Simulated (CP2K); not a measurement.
**GFN2-xTB run of AlBGeH6O2 (SMILES O[B](O)[AlH][GeH3])**

What is the energy change on altering one bond length of AlBGeH6O2 at GFN2-xTB? 

The calculation is run with CP2K 2026.2.

4 further runs of the same task are left out: 4 set aside as unsound or not needed.

## Step 1: The molecule

The species is AlBGeH6O2 (11 atoms), meant as a singlet with charge 0. As SMILES, `O[B](O)[AlH][GeH3]`. Geometry: a rough force-field guess. This is one conformer, not always the lowest.

Bond lengths: O1–B2 1.469 Å, B2–O3 1.438 Å, B2–Al4 2.011 Å, Al4–Ge5 2.435 Å, O1–H6 1.055 Å, O3–H7 0.995 Å, Al4–H8 1.629 Å, Ge5–H9 1.568 Å, Ge5–H10 1.541 Å, Ge5–H11 1.529 Å. Some angles: O1–B2–O3 119.1°, O1–B2–Al4 123.3°, O3–B2–Al4 117.5°, B2–Al4–Ge5 122.4°, B2–O1–H6 101.0°, B2–O3–H7 107.9°, B2–Al4–H8 117.4°, Ge5–Al4–H8 117.2°, Al4–Ge5–H9 107.3°, Al4–Ge5–H10 106.3°.

## Step 2: Energy and forces at GFN2-xTB

The input, molecule.xyz:

```xyz
11

O      0.325800    -0.616400     2.904000
B      0.577400    -0.367500     1.478200
O      1.907300    -0.025600     1.051000
Al    -0.832200    -0.560400     0.057500
Ge    -0.456200     0.108600    -2.253900
H      0.017100     0.339900     3.224600
H      1.994000     0.965100     1.082600
H     -2.378500    -0.703200     0.549400
H     -0.781700     1.639400    -2.354000
H      1.041100    -0.123700    -2.534300
H     -1.348800    -0.713000    -3.184600
```

The input, qs.inp:

```
&GLOBAL
  PROJECT qs
  RUN_TYPE ENERGY_FORCE
  PRINT_LEVEL MEDIUM
&END GLOBAL

&FORCE_EVAL
  METHOD QS
  &DFT
    &QS
      METHOD XTB
      EPS_DEFAULT 1.0E-10
      &XTB
        GFN_TYPE TBLITE
        &TBLITE
          METHOD GFN2
        &END TBLITE
        CHECK_ATOMIC_CHARGES F
      &END XTB
    &END QS
    &POISSON
      PERIODIC NONE
      POISSON_SOLVER ANALYTIC
    &END POISSON
    &SCF
      SCF_GUESS ATOMIC
      EPS_SCF 1.0E-07
      MAX_SCF 150
      ADDED_MOS 2
      &DIAGONALIZATION
        ALGORITHM STANDARD
      &END DIAGONALIZATION
      &MIXING
        METHOD DIRECT_P_MIXING
        ALPHA 0.4
      &END MIXING
      &SMEAR ON
        METHOD FERMI_DIRAC
        ELECTRONIC_TEMPERATURE [K] 300
      &END SMEAR
    &END SCF
    &PRINT
      &MOMENTS
        PERIODIC F
        REFERENCE COM
        MAX_MOMENT 1
      &END MOMENTS
      &MO ON
        ENERGIES T
        OCCUPATION_NUMBERS T
        NDIGITS 6
        &EACH
          QS_SCF 0
        &END EACH
        ADD_LAST NUMERIC
      &END MO
      &HIRSHFELD OFF
      &END HIRSHFELD
    &END PRINT
  &END DFT
  # atoms, cell and kinds
  &SUBSYS
    # vacuum box
    &CELL
      ABC 12.4 10.4 14.4
      PERIODIC NONE
    &END CELL
    &TOPOLOGY
      COORD_FILE_NAME molecule.xyz
      COORD_FILE_FORMAT XYZ
      &CENTER_COORDINATES
      &END CENTER_COORDINATES
    &END TOPOLOGY
  &END SUBSYS
  # extra output
  &PRINT
    &FORCES ON
    &END FORCES
  &END PRINT
&END FORCE_EVAL
```

Launch:

```sh
$ OMP_NUM_THREADS=1 cp2k.psmp -i qs.inp > qs.out 2>&1
```

Log, shortened:

```text
CP2K| version string:                                       CP2K version 2026.2
[...]
 GLOBAL| Method name                                                        CP2K
[...]
 GLOBAL| Run type                                                   ENERGY_FORCE
[...]
                             - Atoms:                                         11
[...]
                             - Spherical basis functions:                     36
[...]
 Number of electrons:                                                         28
[...]
  *** SCF run converged in    29 steps ***
[...]
  Fermi energy:                                                -0.31561008080448
[...]
 TB_DIPOLE| Moment [Debye]          0.25466646       2.56796734      -0.64920032
 TB_DIPOLE| Derivative [a.u.]       0.00000000       0.00000000       0.00000000
[...]
 ENERGY| Total FORCE_EVAL ( QS ) energy [hartree]            -15.377317122918404
 FORCES| Atomic forces [hartree/bohr]
 FORCES|   Atom     x               y               z               |f|
 FORCES|      1 -1.02416586E-02  7.16541344E-02 -2.07084066E-02   7.52864175E-02
 FORCES|      2  3.02502930E-02 -1.45701541E-02  3.61985440E-02   4.93731121E-02
 FORCES|      3 -3.05537228E-02  3.21737280E-02  9.08253861E-03   4.52898582E-02
 FORCES|      4 -2.47475200E-02  3.45277588E-03 -1.05513516E-02   2.71236507E-02
 FORCES|      5 -3.01246468E-03 -3.49780395E-03  2.24819820E-02   2.29510150E-02
 FORCES|      6  1.74465981E-02 -5.73235340E-02 -9.73656682E-03   6.07056181E-02
 FORCES|      7  5.47829785E-03 -3.19569499E-02  2.44065955E-04   3.24240337E-02
 FORCES|      8  1.02644090E-02 -1.69053494E-03 -1.61601602E-03   1.05274645E-02
 FORCES|      9  5.15547974E-03 -1.29165720E-02 -9.61619580E-03   1.69082236E-02
 FORCES|     10 -8.08696152E-03  5.26886856E-03 -1.01159010E-02   1.39818230E-02
 FORCES|     11  8.04724980E-03  9.40604196E-03 -5.66269270E-03   1.36124187E-02
 FORCES| Sum    -8.67361738E-17  1.30104261E-16 -1.12757026E-16
 FORCES| Total atomic force                                       1.92780781E-16
[...]
```

Wall time 0.5 s (1 thread of Arm Neoverse N1, shared host); peak memory 0.14 GiB.

## Step 3: The distorted shape at the same level

The input, molecule.xyz:

```xyz
11

O      1.253597    -0.530718     2.608855
B      1.505197    -0.281818     1.183055
O      2.835097     0.060082     0.755855
Al     0.095597    -0.474718    -0.237645
Ge     0.471597     0.194282    -2.549045
H      0.944897     0.425582     2.929455
H      2.921797     1.050782     0.787455
H     -2.378500    -0.703200     0.549400
H      0.146097     1.725082    -2.649145
H      1.968897    -0.038018    -2.829445
H     -0.421003    -0.627318    -3.479745
```

The input, run.inp:

```
&GLOBAL
  PROJECT_NAME run
  RUN_TYPE ENERGY_FORCE
  PRINT_LEVEL MEDIUM
&END GLOBAL

&FORCE_EVAL
  METHOD QS
  &DFT
    CHARGE 0
    MULTIPLICITY 1
    &QS
      METHOD XTB
      EPS_DEFAULT 1.0E-10
      &XTB
        GFN_TYPE TBLITE
        &TBLITE
          METHOD GFN2
        &END TBLITE
        CHECK_ATOMIC_CHARGES F
      &END XTB
    &END QS
    &POISSON
      PERIODIC NONE
      POISSON_SOLVER ANALYTIC
    &END POISSON
    ! self-consistent field
    &SCF
      SCF_GUESS ATOMIC
      EPS_SCF 1.0E-07
      MAX_SCF 150
      ADDED_MOS 2
      &DIAGONALIZATION
        ALGORITHM STANDARD
      &END DIAGONALIZATION
      &MIXING
        METHOD DIRECT_P_MIXING
        ALPHA 0.4
      &END MIXING
      &SMEAR ON
        METHOD FERMI_DIRAC
        ELECTRONIC_TEMPERATURE [K] 300
      &END SMEAR
    &END SCF
    &PRINT
      &MOMENTS
        PERIODIC F
        REFERENCE COM
        MAX_MOMENT 1
      &END MOMENTS
      &MO ON
        ENERGIES T
        OCCUPATION_NUMBERS T
        NDIGITS 6
        &EACH
          QS_SCF 0
        &END EACH
        ADD_LAST NUMERIC
      &END MO
      &HIRSHFELD OFF
      &END HIRSHFELD
    &END PRINT
  &END DFT
  ! atoms, cell and kinds
  &SUBSYS
    ! vacuum box
    &CELL
      ABC [angstrom] 13.3 10.4 14.4
      PERIODIC NONE
    &END CELL
    &TOPOLOGY
      COORD_FILE_NAME molecule.xyz
      COORD_FILE_FORMAT XYZ
      &CENTER_COORDINATES
      &END CENTER_COORDINATES
    &END TOPOLOGY
  &END SUBSYS
  ! extra output
  &PRINT
    &FORCES ON
    &END FORCES
  &END PRINT
&END FORCE_EVAL
```

Launch:

```sh
$ OMP_NUM_THREADS=1 cp2k.psmp -i run.inp > run.out 2>&1
```

Log, shortened:

```text
CP2K| version string:                                       CP2K version 2026.2
[...]
 GLOBAL| Method name                                                        CP2K
[...]
 GLOBAL| Run type                                                   ENERGY_FORCE
[...]
                             - Atoms:                                         11
[...]
                             - Spherical basis functions:                     36
[...]
 Number of electrons:                                                         28
[...]
  *** SCF run converged in    28 steps ***
[...]
  Fermi energy:                                                -0.32116866154243
[...]
 TB_DIPOLE| Moment [Debye]          3.41548697       3.11071644      -1.64755911
 TB_DIPOLE| Derivative [a.u.]       0.00000000       0.00000000       0.00000000
[...]
 ENERGY| Total FORCE_EVAL ( QS ) energy [hartree]            -15.315194103435960
 FORCES| Atomic forces [hartree/bohr]
 FORCES|   Atom     x               y               z               |f|
 FORCES|      1 -9.14261074E-03  7.22734689E-02 -2.54754493E-02   7.71753857E-02
 FORCES|      2  3.13195573E-02 -1.41109219E-02  4.38951004E-02   5.57387892E-02
 FORCES|      3 -3.41815112E-02  3.10948046E-02  8.91069595E-03   4.70602070E-02
 FORCES|      4 -5.23413445E-02 -2.17808256E-03 -3.07091009E-03   5.24765745E-02
 FORCES|      5 -5.55526900E-03 -2.21285276E-03  1.81571418E-02   1.91164727E-02
 FORCES|      6  1.65006744E-02 -5.74893401E-02 -8.96058953E-03   6.04780013E-02
 FORCES|      7  6.05640398E-03 -3.14472778E-02  7.18832208E-05   3.20252475E-02
 FORCES|      8  4.08904449E-02  3.10709128E-03 -1.10380931E-02   4.24678937E-02
 FORCES|      9  5.29258548E-03 -1.32532915E-02 -8.55098398E-03   1.66367222E-02
 FORCES|     10 -7.10090479E-03  4.95341118E-03 -9.80187130E-03   1.30780661E-02
 FORCES|     11  8.26197420E-03  9.26299068E-03 -4.13692407E-03   1.30834764E-02
 FORCES| Sum     5.37764278E-17  3.81639165E-17  5.46437895E-17
 FORCES| Total atomic force                                       8.56407171E-17
[...]
```

Run time: 0.49 s. Hardware: 1 thread of Arm Neoverse N1, shared host; peak memory 0.14 GiB.

## Step 4: Summary of results

Level: GFN2-xTB.

| quantity | value |
| --- | --- |
| first shape: total energy | -15.37732 Eh |
| first shape: dipole moment (from atomic charges alone) | 2.66 D |
| first shape: HOMO energy | -9.49 eV |
| first shape: LUMO energy | -7.71 eV |
| first shape: HOMO–LUMO gap | 1.78 eV |
| first shape: largest force on an atom | 3.871 eV/Å |
| distorted shape: total energy | -15.31519 Eh |
| distorted shape: dipole moment (from atomic charges alone) | 4.90 D |
| distorted shape: HOMO energy | -9.27 eV |
| distorted shape: LUMO energy | -8.21 eV |
| distorted shape: HOMO–LUMO gap | 1.06 eV |
| distorted shape: largest force on an atom | 3.969 eV/Å |
| energy change with the Al4–H8 bond stretched from 1.629 to 2.606 Å | 1.690 eV |

**Reading.** With the Al4–H8 bond stretched from 1.629 to 2.606 Å the energy rises by 1.69 eV (39 kcal/mol). The first shape isn't relaxed at this level, so the change isn't measured from a minimum. The largest force (first shape) is 3.87 eV/Å: the shape isn't a stationary point for this species at this level. The dipole (first shape) comes from point charges on the atoms alone, without atomic dipoles, so it is partial. The dipole (distorted shape) comes from point charges on the atoms alone, without atomic dipoles, so it is partial.
